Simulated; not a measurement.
# Ag: the cost of one run

Computed with an electronic-structure code (DFT PBE, scalar-relativistic, plane waves, PAW, unless a step's input says otherwise).

6 further runs of the same task are left out: 2 that didn't finish, 4 set aside as unsound or not needed.

## (1) The starting structure

The structure is cubic, space group Im-3m (No. 229). The conventional cell has a = 3.303 Å, b = 3.303 Å, c = 3.303 Å, α = 90.00°, β = 90.00°, γ = 90.00°. Ag (site symmetry m-3m) has 8 Ag at 2.86 Å as nearest neighbours.

Structure file:

```
CELL_PARAMETERS angstrom
-1.65160 1.65160 1.65160
1.65160 -1.65160 1.65160
1.65160 1.65160 -1.65160
ATOMIC_POSITIONS crystal
Ag 0.00000 0.00000 0.00000
```

It goes back to an entry of the Materials Project, which need not be the stable form.

This cell was relaxed beforehand with the same method: volume 18.02 Å³/atom, gap on the mesh none (metal).

The other end member, Na, was computed beforehand with the same settings: E(σ→0) = -1486.4157 eV for 1 atoms, gap none (metal).

## (2) The supercell

All compositions use one supercell of 8 atoms, with rows 0 0 2; -2 -2 -2; 2 0 0 in vectors of the cell above. It holds 8 Ag sites. Each start interpolates cell and positions linearly between the end members.

## (3) End member Ag in the supercell

File input.yaml:

```yaml
crystal:
  lattice:
    - [3.3031984371, 3.3031984371, -3.3031984371]
    - [-3.3031984371, -3.3031984371, -3.3031984371]
    - [-3.3031984371, 3.3031984371, 3.3031984371]
  atoms:
    - { symbol: Ag, position: [0.0, 0.5, 0.0] }
    - { symbol: Ag, position: [0.5, 0.5, 0.0] }
    - { symbol: Ag, position: [0.0, 0.5, 0.5] }
    - { symbol: Ag, position: [0.5, 0.5, 0.5] }
    - { symbol: Ag, position: [0.0, 0.0, 0.0] }
    - { symbol: Ag, position: [0.5, 0.0, 0.0] }
    - { symbol: Ag, position: [0.0, 0.0, 0.5] }
    - { symbol: Ag, position: [0.5, 0.0, 0.5] }
basis:
  ecutwfc: 420
kpoints:
  mp_grid: { grid: [8, 8, 8] }
hamiltonian:
  xc: pbe
scf:
  occupations: { method: gaussian, width: 0.1 }
output:
  forces: true
  stress: true
  eigenvalues: true
relax:
  adjacent_minimum: "off"
  f_tol: 0.015
  max_steps: 60
  cell: { stress_tol: 0.15 }
```

On the command line:

```sh
$ dft run input.yaml --threads 1 --pin off --max-ram 2560MiB --backend cpu --events-out ev --progress --plain --runs-dir out
```

What time and memory should one allow on 1 thread of Arm Neoverse V1, shared host?

About 53 s, with a peak of 0.55 GiB.
